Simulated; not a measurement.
# Br2H2Si: interaction energy of a dimer with the counterpoise correction in Python

How strongly do two molecules of Br2H2Si bind, and how much of that is basis error? A script is to give the interaction energy of a dimer with the counterpoise correction; the system is Br2H2Si.

All numbers are computed with an electronic-structure code through its Python package. Level of theory: MP2/def2-SVPD.

## (1) The system

Bond lengths: Br1–Si2 2.192 Å, Si2–Br3 2.228 Å, Si2–H4 1.530 Å, Si2–H5 1.471 Å. Angles: Br1–Si2–Br3 110.1°, Br1–Si2–H4 110.6°, Br1–Si2–H5 109.4°, Br3–Si2–H4 109.2°, Br3–Si2–H5 110.0°, H4–Si2–H5 107.5°.

The script holds or builds the structure itself.

## (2) Script

Input file dimer.py:

```python
'''Interaction energy of two Br2H2Si molecules, with the counterpoise correction.'''

import dft as az

FIRST = [
    ('Br', (-1.6947, -1.2133, 0.3635)),
    ('Si', (0.1336, -0.044, 0.0578)),
    ('Br', (-0.3333, 1.83, -1.0533)),
    ('H', (1.1646, -0.8542, -0.7311)),
    ('H', (0.7297, 0.2813, 1.3631)),
]
SECOND = [
    ('Br', (-4.8434, 3.1797, -0.4297)),
    ('Si', (-4.7005, 2.472, 1.6396)),
    ('Br', (-4.3945, 0.2653, 1.6742)),
    ('H', (-5.974, 2.8165, 2.415)),
    ('H', (-3.5771, 3.1454, 2.31)),
]

def energy(atoms, ghosts=()):
    molecule = az.Crystal.molecule()
    for symbol, xyz in atoms:
        molecule = molecule.atom(symbol, xyz)
    calc = (
        molecule.calculation()
        .basis(gaussian='def2-SVPD')
        .correlation('MP2')
    )
    deck = calc.input()
    if ghosts:
        deck = deck.set(az.key.basis.gaussian.ghost_atoms, [{'symbol': s, 'position_ang': list(xyz)} for s, xyz in ghosts])
    return az.Session.from_dict(deck).plan().execute().report['free_energy_ev']


def main() -> None:
    # ghost atoms carry the functions of the partner
    both = energy(FIRST + SECOND)
    alone = energy(FIRST) + energy(SECOND)
    ghosted = energy(FIRST, SECOND) + energy(SECOND, FIRST)
    print(f'dimer {both:.6f} eV')
    print(f'interaction, uncorrected   {96.485332 * (both - alone):8.3f} kJ/mol')
    print(f'interaction, counterpoise  {96.485332 * (both - ghosted):8.3f} kJ/mol')
    print(f'basis-set superposition    {96.485332 * (alone - ghosted):8.3f} kJ/mol')


if __name__ == '__main__':
    main()
```

## (3) The calls as engine input

The engine receives this input (first run):

```yaml
crystal:
  periodic: [false, false, false]
  atoms:
    - { symbol: Br, position_ang: [-1.6947, -1.2133, 0.3635] }
    - { symbol: Si, position_ang: [0.1336, -0.044, 0.0578] }
    - { symbol: Br, position_ang: [-0.3333, 1.83, -1.0533] }
    - { symbol: H, position_ang: [1.1646, -0.8542, -0.7311] }
    - { symbol: H, position_ang: [0.7297, 0.2813, 1.3631] }
    - { symbol: Br, position_ang: [-4.8434, 3.1797, -0.4297] }
    - { symbol: Si, position_ang: [-4.7005, 2.472, 1.6396] }
    - { symbol: Br, position_ang: [-4.3945, 0.2653, 1.6742] }
    - { symbol: H, position_ang: [-5.974, 2.8165, 2.415] }
    - { symbol: H, position_ang: [-3.5771, 3.1454, 2.31] }
basis:
  gaussian:
    orbitals: def2-SVPD
correlation:
  method: mp2
```

## (4) Launch

Started as:

```console
python dimer.py
```

Log:

```text
dimer -295781.355170 eV
interaction, uncorrected     -1.210 kJ/mol
interaction, counterpoise     8.297 kJ/mol
basis-set superposition       9.507 kJ/mol
```

It took 92 s on 1 thread of Arm Neoverse V1, shared host; peak memory 1.1 GiB.

## (5) What changed from run to run

The engine's inputs for some of the other runs:

Run 2, against run 1:

```diff
@@ -9,5 +8,0 @@
-    - { symbol: Br, position_ang: [-4.8434, 3.1797, -0.4297] }
-    - { symbol: Si, position_ang: [-4.7005, 2.472, 1.6396] }
-    - { symbol: Br, position_ang: [-4.3945, 0.2653, 1.6742] }
-    - { symbol: H, position_ang: [-5.974, 2.8165, 2.415] }
-    - { symbol: H, position_ang: [-3.5771, 3.1454, 2.31] }
```

Run 3, against run 1:

```diff
@@ -4,5 +3,0 @@
-    - { symbol: Br, position_ang: [-1.6947, -1.2133, 0.3635] }
-    - { symbol: Si, position_ang: [0.1336, -0.044, 0.0578] }
-    - { symbol: Br, position_ang: [-0.3333, 1.83, -1.0533] }
-    - { symbol: H, position_ang: [1.1646, -0.8542, -0.7311] }
-    - { symbol: H, position_ang: [0.7297, 0.2813, 1.3631] }
```

Run 4, against run 1:

```diff
@@ -9,5 +8,0 @@
-    - { symbol: Br, position_ang: [-4.8434, 3.1797, -0.4297] }
-    - { symbol: Si, position_ang: [-4.7005, 2.472, 1.6396] }
-    - { symbol: Br, position_ang: [-4.3945, 0.2653, 1.6742] }
-    - { symbol: H, position_ang: [-5.974, 2.8165, 2.415] }
-    - { symbol: H, position_ang: [-3.5771, 3.1454, 2.31] }
@@ -16,0 +12,6 @@
+    ghost_atoms:
+      - { symbol: Br, position_ang: [-4.8434, 3.1797, -0.4297] }
+      - { symbol: Si, position_ang: [-4.7005, 2.472, 1.6396] }
+      - { symbol: Br, position_ang: [-4.3945, 0.2653, 1.6742] }
+      - { symbol: H, position_ang: [-5.974, 2.8165, 2.415] }
+      - { symbol: H, position_ang: [-3.5771, 3.1454, 2.31] }
```

## (6) The engine's runs

One row for each of the 5 runs:

```tsv
run	system	ghost atoms	energy (eV)	iterations in all	CPU time (s)
1	Br4H4Si2	not set	-295781.3552	14	47
2	Br2H2Si	not set	-147890.6713	14	3.9
3	Br2H2Si	not set	-147890.6713	14	3.9
4	Br2H2Si	a list of 5	-147890.7195	12	18
5	Br2H2Si	a list of 5	-147890.7216	12	19
```

Totals carry meaning only in balanced differences at one level of theory.

## (7) What came out

```
                        quantity          value
 interaction energy, uncorrected  -1.210 kJ/mol
interaction energy, counterpoise   8.297 kJ/mol
                   runs compared              5
```

What this shows: Uncorrected it is -1.210 kJ/mol, with the counterpoise correction 8.297 kJ/mol; the difference, 9.51 kJ/mol, is the superposition error. The sign changes with the correction, so this basis doesn't settle it. The dimer is a generated trial pose of unrelaxed monomers, not a minimum, so the figure is no binding energy, and the basis set is small.
